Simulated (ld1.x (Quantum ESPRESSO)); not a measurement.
# A PAW potential for radium, from input to tests

Aim: build the potential from the settings below, then test how well it stands in for the atom: other configurations, scattering, ghost states and the plane-wave cutoff that it needs.

Method: ld1.x (Quantum ESPRESSO) 7.5, LDA (PW92), scalar-relativistic.

### 1 Starting point

The settings as typed:

| Property | Result |
| --- | --- |
| element | radium (Ra, Z = 88) |
| type | PAW |
| frozen core | [Xe] 4f14 5d10 |
| valence charge | 10 |
| reference configuration | 6s2 6p6 6d0 7s2 7p0 |
| partial waves | 6s (bound): rcut 2.65, rcutus 2.90 bohr; 7s (bound): rcut 2.65, rcutus 2.90 bohr; 6p (bound): rcut 2.70, rcutus 3.40 bohr; 7p (bound, empty): rcut 2.70, rcutus 3.40 bohr; 6d (bound, empty): rcut 3.05, rcutus 3.80 bohr; 6d channel at 0.3 Ry: rcut 3.05, rcutus 3.80 bohr |
| local potential | all-electron potential smoothed inside 3.10 bohr (lloc = -2) |
| core correction | Bessel-smoothed model core inside 2.00 bohr |
| augmentation charge | PSQ, inside the norm-conserving radii |

### 2 Generating the potential

Contents of Ra.in:

```
 &input
   title='Ra', zed=88., rel=1, dft='PW', iswitch=3,
   config='[Rn] 6d0 7s2 7p0',
   nld=3, rlderiv=4.10, eminld=-5.0, emaxld=5.0, deld=0.02
 /
 &inputp
   pseudotype=3, lpaw=.true., tm=.true., lloc=-2, rcloc=3.10,
   nlcc=.true., new_core_ps=.true., rcore=2.00,
   which_augfun='PSQ', rmatch_augfun_nc=.true.,
   file_pseudopw='Ra.UPF', file_wfcaegen='ae.wfc', file_wfcncgen='nc.wfc', file_beta='beta', file_chi='chi', file_wfcusgen='us.wfc'
 /
6
6S  1  0   2.00   0.00  2.65  2.90  0.0
7S  2  0   2.00   0.00  2.65  2.90  0.0
6P  2  1   6.00   0.00  2.70  3.40  0.0
7P  3  1   0.00   0.00  2.70  3.40  0.0
6D  3  2   0.00   0.00  3.05  3.80  0.0
6D  3  2   0.00   0.30  3.05  3.80  0.0
 &test
   configts(1)='6s2 6p6 6d0 7s2 7p0'
 /
```

On the command line:

```
$ ld1.x < Ra.in > Ra.out
```

Output in Ra.out (without the banner and most projector matrices):

```text
     Program LD1 v.7.5
     --------------------------- All-electron run ----------------------------

     Ra
     scalar relativistic calculation

     atomic number is 88.00
     dft =PW   lsd =0 sic =0 latt =0  beta=0.20 tr2=1.0E-14
     Exchange-correlation= PW
                           (   1   4   0   0   0   0   0)
     mesh =1287 r(mesh) =  99.25211 a.u. xmin = -7.00 dx = 0.01250
     1 Ry =  13.60569312 eV, c = 137.03599908

     n l     nl                  e(Ry)          e(Ha)          e(eV)
     1 0     1S 1( 2.00)     -7655.9994     -3827.9997   -104165.1779
     2 0     2S 1( 2.00)     -1407.0863      -703.5431    -19144.3838
     2 1     2P 1( 6.00)     -1185.4919      -592.7459    -16129.4388
     3 0     3S 1( 2.00)      -349.0058      -174.5029     -4748.4652
     3 1     3P 1( 6.00)      -286.7922      -143.3961     -3902.0063
     4 0     4S 1( 2.00)       -85.5599       -42.7800     -1164.1023
     4 1     4P 1( 6.00)       -65.2096       -32.6048      -887.2224
     3 2     3D 1(10.00)      -229.1575      -114.5788     -3117.8468
     5 0     5S 1( 2.00)       -17.8275        -8.9138      -242.5559
     5 1     5P 1( 6.00)       -11.7308        -5.8654      -159.6053
     4 2     4D 1(10.00)       -43.5153       -21.7576      -592.0556
     6 0     6S 1( 2.00)        -2.5864        -1.2932       -35.1891
     5 2     5D 1(10.00)        -5.0902        -2.5451       -69.2551
     4 3     4F 1(14.00)       -20.0501       -10.0250      -272.7952
     6 1     6P 1( 6.00)        -1.2276        -0.6138       -16.7030
     6 2     6D 1( 0.00)        -0.1053        -0.0527        -1.4329
     7 0     7S 1( 2.00)        -0.2514        -0.1257        -3.4209
     7 1     7P 1( 0.00)        -0.0777        -0.0388        -1.0572

     final scf error:  8.0E-15 reached in  29 iterations

     Etot =  -49923.052380 Ry,  -24961.526190 Ha, -679237.730445 eV

     Ekin =   57747.413746 Ry,   28873.706873 Ha,  785693.590074 eV
     Encl = -125626.499132 Ry,  -62813.249566 Ha,-1709235.595304 eV
     Eh   =   18803.184264 Ry,    9401.592132 Ha,  255830.354834 eV
     Exc  =    -847.151258 Ry,    -423.575629 Ha,  -11526.080049 eV

     normalization and overlap integrals

     s(1S/1S) =  1.000000  <r> =   0.0146  <r2> =    0.0003  r(max) =   0.0087
     s(2S/2S) =  1.000000  <r> =   0.0612  <r2> =    0.0045  r(max) =   0.0516
     s(2P/2P) =  1.000000  <r> =   0.0564  <r2> =    0.0039  r(max) =   0.0438
     s(3S/3S) =  1.000000  <r> =   0.1579  <r2> =    0.0285  r(max) =   0.1455
     s(3P/3P) =  1.000000  <r> =   0.1612  <r2> =    0.0301  r(max) =   0.1474
     s(4S/4S) =  1.000000  <r> =   0.3440  <r2> =    0.1335  r(max) =   0.3239
     s(4P/4P) =  1.000000  <r> =   0.3690  <r2> =    0.1546  r(max) =   0.3448
     s(3D/3D) =  1.000000  <r> =   0.1463  <r2> =    0.0250  r(max) =   0.1207
     s(5S/5S) =  1.000000  <r> =   0.7309  <r2> =    0.5974  r(max) =   0.6857
     s(5P/5P) =  1.000000  <r> =   0.8254  <r2> =    0.7653  r(max) =   0.7673
     s(4D/4D) =  1.000000  <r> =   0.3845  <r2> =    0.1702  r(max) =   0.3491
     s(6S/6S) =  1.000000  <r> =   1.6706  <r2> =    3.1234  r(max) =   1.5071
     s(5D/5D) =  1.000000  <r> =   0.9962  <r2> =    1.1310  r(max) =   0.8804
     s(4F/4F) =  1.000000  <r> =   0.3877  <r2> =    0.1773  r(max) =   0.3081
     s(6P/6P) =  1.000000  <r> =   2.0965  <r2> =    4.9683  r(max) =   1.8407
     s(6D/6D) =  1.000000  <r> =   4.2264  <r2> =   21.6213  r(max) =   3.0349
     s(7S/7S) =  1.000000  <r> =   4.6779  <r2> =   24.7183  r(max) =   3.9955
     s(7P/7P) =  1.000000  <r> =   6.7766  <r2> =   52.2770  r(max) =   5.7412

     ------------------------ End of All-electron run ------------------------

     --------------------- Generating PAW atomic setup --------------------

      Generating local potential from pseudized AE potential:
      Matching radius rcloc =   3.1000
      Enforcing V''(0)=0 (lloc=-2)

      Local pseudo, rcloc= 3.073 Estimated cut-off energy=     3.44 Ry

      Computing core charge for nlcc:

       r > 2.01 : true rho core
      Core charge pseudized with two Bessel functions
      Integrated core pseudo-charge :   5.74
      Wfc-us  6S rcutus= 2.923  Estimated cut-off energy=     6.66 Ry
      Wfc-us  7S rcutus= 2.923  Estimated cut-off energy=    13.51 Ry
      Wfc-us  6P rcutus= 3.396  Estimated cut-off energy=     7.47 Ry
      Wfc-us  7P rcutus= 3.396  Estimated cut-off energy=    13.86 Ry
      Wfc-us  6D rcutus= 3.753  Estimated cut-off energy=     8.01 Ry
      Wfc-us  6D rcutus= 3.753  Estimated cut-off energy=     9.70 Ry

     Required augmentation: PSQ   radius:    3.800000

     Q pseudized with Bessel functions
     Expected ecutrho=      56.6759 due to l1=  2   l2=  2

     Estimated PAW energy = -885.377714 Ryd

     The PAW screened D coefficients
    -0.51697     0.32260     0.00000     0.00000     0.00000     0.00000
     0.32260     0.02777     0.00000     0.00000     0.00000     0.00000
     0.00000     0.00000    -0.65853    -0.02978     0.00000     0.00000
     0.00000     0.00000    -0.02978    -0.14284     0.00000     0.00000
     0.00000     0.00000     0.00000     0.00000    -0.03416    -0.02848
     0.00000     0.00000     0.00000     0.00000    -0.02848    -0.02088

     The PAW descreened D coefficients (US)
    -1.13582    -0.68367     0.00000     0.00000     0.00000     0.00000
    -0.68367    -0.76122     0.00000     0.00000     0.00000     0.00000
     0.00000     0.00000    -0.15033    -0.36146     0.00000     0.00000
     0.00000     0.00000    -0.36146    -0.66153     0.00000     0.00000
     0.00000     0.00000     0.00000     0.00000     0.04611     0.08007
     0.00000     0.00000     0.00000     0.00000     0.08007    -0.00102

     ------------------- End of pseudopotential generation -------------------

     [... the all-electron block is printed once more ...]


     Computing logarithmic derivative in   4.12239
     Computing logarithmic derivative in   4.12239
     Computing the partial wave expansion
     R is outside the sphere for l=    0 j= 0.00
     R is outside the sphere for l=    0 j= 0.00
     R is outside the sphere for l=    1 j= 0.00
     R is outside the sphere for l=    1 j= 0.00
     R is outside the sphere for l=    2 j= 0.00
     R is outside the sphere for l=    2 j= 0.00

     ---------------------- Testing the pseudopotential ----------------------

     Ra
     scalar relativistic calculation

     atomic number is 88.00   valence charge is 10.00
     dft = SLA  PW   NOGX NOGC   lsd =0 sic =0 latt =0  beta=0.20 tr2=1.0E-14
     mesh =1287 r(mesh) =  99.25211 xmin = -7.00 dx = 0.01250

     n l     nl             e AE (Ry)        e PS (Ry)    De AE-PS (Ry)
     1 0     6S   1( 2.00)       -2.58635       -2.58632       -0.00003
     2 1     6P   1( 6.00)       -1.22765       -1.22762       -0.00002
     3 2     6D   1( 0.00)       -0.10532       -0.10531       -0.00001
     2 0     7S   1( 2.00)       -0.25143       -0.25143       -0.00001
     3 1     7P   1( 0.00)       -0.07770       -0.07770       -0.00000

     eps = 1.6E-17  iter =  6

     Etot =  -49923.052380 Ry,  -24961.526190 Ha, -679237.730445 eV
     Etotps =  -885.377712 Ry,    -442.688856 Ha,  -12046.177451 eV

     Ekin =     104.361267 Ry,      52.180633 Ha,    1419.907372 eV
     Encl =    -180.001851 Ry,     -90.000925 Ha,   -2449.049944 eV
     Ehrt =      37.414227 Ry,      18.707113 Ha,     509.046491 eV
     Ecxc =    -847.151355 Ry,    -423.575678 Ha,  -11526.081369 eV
     (Ecc =      -6.615118 Ry,      -3.307559 Ha,     -90.003267 eV)

     ---------------------- End of pseudopotential test ----------------------
```

It took 3 s on 1 thread of Intel Xeon Platinum 8259CL at 2.50GHz, shared host. This counts the later configuration tests of the new file too.

Partial waves on a coarse radial grid (AE all-electron, PS pseudo):

| r (bohr) | 6s AE | 6s PS | 6d AE | 6d PS |
| --- | --- | --- | --- | --- |
| 0.190 | 0.0957 | 0.2369 | 0.0435 | 0.0007 |
| 0.380 | 0.0286 | 0.4587 | 0.0767 | 0.0055 |
| 0.570 | -0.5047 | 0.6517 | -0.1267 | 0.0178 |
| 0.760 | -0.2603 | 0.8052 | -0.2089 | 0.0402 |
| 0.950 | 0.2533 | 0.9117 | -0.1625 | 0.0736 |
| 1.140 | 0.6609 | 0.9683 | -0.0541 | 0.1176 |
| 1.330 | 0.8759 | 0.9764 | 0.0687 | 0.1702 |
| 1.520 | 0.9320 | 0.9411 | 0.1823 | 0.2284 |
| 1.710 | 0.8877 | 0.8709 | 0.2778 | 0.2884 |
| 1.900 | 0.7910 | 0.7762 | 0.3533 | 0.3461 |
| 2.090 | 0.6750 | 0.6682 | 0.4103 | 0.3979 |
| 2.280 | 0.5588 | 0.5577 | 0.4513 | 0.4410 |
| 2.470 | 0.4526 | 0.4533 | 0.4791 | 0.4736 |
| 2.660 | 0.3607 | 0.3611 | 0.4963 | 0.4954 |
| 2.850 | 0.2839 | 0.2839 | 0.5054 | 0.5071 |
| 3.040 | 0.2213 | 0.2213 | 0.5080 | 0.5103 |
| 3.230 | 0.1712 | 0.1712 | 0.5057 | 0.5073 |
| 3.420 | 0.1317 | 0.1317 | 0.4997 | 0.5003 |
| 3.610 | 0.1008 | 0.1008 | 0.4909 | 0.4910 |
| 3.800 | 0.0768 | 0.0768 | 0.4800 | 0.4800 |
| 3.990 | 0.0584 | 0.0584 | 0.4675 | 0.4675 |
| 4.180 | 0.0442 | 0.0442 | 0.4539 | 0.4539 |
| 4.370 | 0.0334 | 0.0334 | 0.4395 | 0.4395 |
| 4.560 | 0.0252 | 0.0252 | 0.4245 | 0.4245 |
| 4.750 | 0.0190 | 0.0190 | 0.4090 | 0.4090 |
| 4.940 | 0.0143 | 0.0143 | 0.3934 | 0.3934 |

### 3 Transferability test

Contents of Ra.test.in:

```
 &input
   title='Ra', zed=88., rel=1, dft='PW', iswitch=2,
   config='[Rn] 6d0 7s2 7p0'
 /
 &test
   file_pseudo='Ra.UPF', nconf=10,
   configts(1)='6s2 6p6 6d0 7s2 7p0',
   configts(2)='6s2 6p6 6d0 7s1 7p0',
   configts(3)='6s2 6p6 6d0 7s0 7p0',
   configts(4)='6s2 6p6 6d0 7s1.5 7p0',
   configts(5)='6s1 6p6 6d0 7s2 7p0',
   configts(6)='6s2 6p6 6d0.5 7s1.5 7p0',
   configts(7)='6s2 6p6 6d1 7s0 7p0',
   configts(8)='6s2 6p6 6d0 7s0 7p2',
   configts(9)='6s2 6p6 6d0 7s1 7p0', lsdts(9)=1,
   configts(10)='6s2 6p6 6d0 7s1.5 7p0', lsdts(10)=1
 /
```

On the command line:

```
$ ld1.x < Ra.test.in > Ra.test.out
```

Ra.test.out, the pseudopotential blocks:

```text
     ---------------------- Testing the pseudopotential ----------------------

     Ra
     scalar relativistic calculation

     atomic number is 88.00   valence charge is 10.00
     dft =SLA  PW   NOGX NOGC   lsd =0 sic =0 latt =0  beta=0.20 tr2=1.0E-14
     mesh =1287 r(mesh) =  99.25211 xmin = -7.00 dx = 0.01250

     n l     nl             e AE (Ry)        e PS (Ry)    De AE-PS (Ry)
     1 0     6S   1( 2.00)       -2.58635       -2.58632       -0.00003
     2 1     6P   1( 6.00)       -1.22765       -1.22762       -0.00002
     3 2     6D   1( 0.00)       -0.10532       -0.10531       -0.00001
     2 0     7S   1( 2.00)       -0.25143       -0.25143       -0.00001
     3 1     7P   1( 0.00)       -0.07770       -0.07770       -0.00000

     eps = 1.4E-17  iter =  6

     Etot =  -49923.052380 Ry,  -24961.526190 Ha, -679237.730446 eV
     Etotps =  -885.377712 Ry,    -442.688856 Ha,  -12046.177451 eV

     Ekin =     104.361267 Ry,      52.180633 Ha,    1419.907372 eV
     Encl =    -180.001851 Ry,     -90.000925 Ha,   -2449.049945 eV
     Ehrt =      37.414227 Ry,      18.707113 Ha,     509.046491 eV
     Ecxc =    -847.151355 Ry,    -423.575678 Ha,  -11526.081369 eV
     (Ecc =      -6.615118 Ry,      -3.307559 Ha,     -90.003267 eV)

     ---------------------- End of pseudopotential test ----------------------

     ---------------------- Testing the pseudopotential ----------------------

     Ra
     [...]
     n l     nl             e AE (Ry)        e PS (Ry)    De AE-PS (Ry)
     1 0     6S   1( 2.00)       -3.00854       -3.00831       -0.00023
     2 1     6P   1( 6.00)       -1.64444       -1.64452        0.00007
     3 2     6D   1( 0.00)       -0.46490       -0.46495        0.00005
     2 0     7S   1( 1.00)       -0.58469       -0.58458       -0.00011
     3 1     7P   1( 0.00)       -0.35132       -0.35186        0.00054

     eps = 4.5E-15  iter =  7

     Etot =  -49922.637726 Ry,  -24961.318863 Ha, -679232.088789 eV
     Etotps =  -884.963035 Ry,    -442.481518 Ha,  -12040.535484 eV
     dEtot_ae =       0.414654 Ry
     dEtot_ps =       0.414677 Ry,   Delta E=      -0.000023 Ry

     [...]
     ---------------------- End of pseudopotential test ----------------------
```

8 tests gave no usable energy difference (6s2 6p6 6d0 7s0 7p0; 6s2 6p6 6d0 7s1.5 7p0; 6s1 6p6 6d0 7s2 7p0; 6s2 6p6 6d0.5 7s1.5 7p0; others); the test run stopped with "negative rho".

The tests as a table, with energies relative to 6s2 6p6 6d0 7s2 7p0.

| valence configuration | charge | ΔE all-electron (eV) | error AE − PS (meV) |
| --- | --- | --- | --- |
| 6s2 6p6 6d0 7s1 7p0 | +1 | 5.642 | -0.3 |

### 4 Scattering by logarithmic derivatives

Taken from the files of the generation run. The phase is arctan(r·u′/u) with u = r·R, unwrapped, with energies in Ry. A pole is an energy at which the radial function vanishes at the test radius. The pseudo phase is shifted by a multiple of π to meet the all-electron one at the reference energy. Levels narrower than the energy grid can be missing from the poles. The last column is the largest difference on the grid between −1 and +1 Ry.

| channel | radius (bohr) | reference (Ry) | poles AE | poles PS | window around the reference with phases within 0.05 rad (Ry) | largest difference near zero (rad) |
| --- | --- | --- | --- | --- | --- | --- |
| s | 4.12 | -0.25 | -2.58, 0.79, 4.79 | -2.58, 0.79, 4.59 | below 2.4 | 0.000 |
| p | 4.12 | -0.08 | -1.17, 1.73 | -1.17, 1.64, 4.78 | below 2.3 | 0.010 |
| d | 4.12 | -0.11 | 0.35, 3.31 | 0.35, 3.30 | below 4.4 | 0.000 |

Phases (rad) along the scan:

| E (Ry) | p AE | p PS | d AE | d PS |
| --- | --- | --- | --- | --- |
| -5.00 | 1.457 | 1.457 | 1.461 | 1.461 |
| -4.48 | 1.450 | 1.450 | 1.454 | 1.454 |
| -3.96 | 1.442 | 1.441 | 1.446 | 1.446 |
| -3.44 | 1.430 | 1.430 | 1.437 | 1.437 |
| -2.92 | 1.416 | 1.416 | 1.425 | 1.425 |
| -2.40 | 1.394 | 1.394 | 1.408 | 1.408 |
| -1.88 | 1.356 | 1.356 | 1.384 | 1.385 |
| -1.36 | 1.105 | 1.105 | 1.345 | 1.345 |
| -0.84 | -1.784 | -1.784 | 1.260 | 1.260 |
| -0.32 | -1.948 | -1.948 | 0.808 | 0.808 |
| 0.20 | -2.642 | -2.644 | -1.465 | -1.465 |
| 0.72 | -4.334 | -4.342 | -1.721 | -1.721 |
| 1.24 | -4.616 | -4.625 | -2.016 | -2.014 |
| 1.76 | -4.717 | -4.734 | -3.873 | -3.850 |
| 2.28 | -4.790 | -4.834 | -4.518 | -4.513 |
| 2.80 | -4.883 | -5.104 | -4.647 | -4.646 |
| 3.32 | -5.141 | -7.381 | -4.713 | -4.715 |
| 3.84 | -7.046 | -7.732 | -4.766 | -4.775 |
| 4.36 | -7.642 | -7.815 | -4.831 | -4.870 |
| 4.88 | -7.757 | -7.862 | -4.969 | -5.372 |

### 5 Cutoff and ghost test in a Bessel basis

This step uses the generator's waves and projectors in a separate script. Basis: spherical Bessel functions vanishing at 20 bohr, q² up to the cutoff; potential fixed at the reference.

All-electron valence levels (Ry): 6s -2.5863, 7s -0.2514, 6p -1.2276, 7p -0.0777, 6d -0.1053. The lowest levels of each channel (Ry) by cutoff; the last column sums, over occupied levels, occupation times the distance from the level at 400 Ry. A positive value at high cutoff is not a bound level.

| cutoff (Ry) | s #1 | s #2 | p #1 | p #2 | d #1 | f #1 | Σ f·Δε (mRy) |
| --- | --- | --- | --- | --- | --- | --- | --- |
| 8 | -2.5861 | -0.2470 | -1.2274 | -0.0722 | -0.1052 | 0.0859 | 10.8 |
| 10 | -2.5861 | -0.2505 | -1.2275 | -0.0763 | -0.1053 | 0.0859 | 3.4 |
| 12 | -2.5863 | -0.2513 | -1.2276 | -0.0774 | -0.1053 | 0.0859 | 0.7 |
| 15 | -2.5863 | -0.2513 | -1.2276 | -0.0775 | -0.1053 | 0.0859 | 0.4 |
| 18 | -2.5863 | -0.2514 | -1.2276 | -0.0775 | -0.1053 | 0.0859 | 0.2 |
| 400 | -2.5863 | -0.2514 | -1.2276 | -0.0776 | -0.1053 | 0.0859 | 0.0 |

The sum stays within 10 mRy from 10 Ry and within 1 mRy from 12 Ry. The sum leaves out empty levels, which can need more. Ghost test: no level below the all-electron spectrum of its channel (s, p, d, f tested).

### 6 Summary of results

```
                                                quantity                                                 value
               cutoffs for 10 and 1 mRy, occupied levels                                       10 Ry and 12 Ry
                                            bound ghosts                                            none found
                            largest test error (AE − PS)  -0.3 meV, for 6s2 6p6 6d0 7s1 7p0 (8 tests unsolved)
largest phase difference near zero energy, channels read                                             0.010 rad
         lowest eigenvalue of the overlap (Bessel basis)                                             0.068 (s)
               density cutoff estimated by the generator                                                 57 Ry
```

In words: The worst unpolarised test, 6s2 6p6 6d0 7s1 7p0, is off by 0.3 meV on 5.6 eV; by total energies transferability rates as very good where solved. The test run broke off, so later configurations gave nothing; the verdict rests on few tests. The potential is soft on the atom at that tolerance: the looser tolerance needs 10 Ry. The slowest occupied level is 7s: taken alone it needs 10 Ry to come within 1 mRy, against 8 Ry for 6s. It is free of bound ghosts as far as tested. Near zero energy the phases of the channels with partial waves agree within 0.010 rad. These are tests on the free atom; a crystal test is still owed.
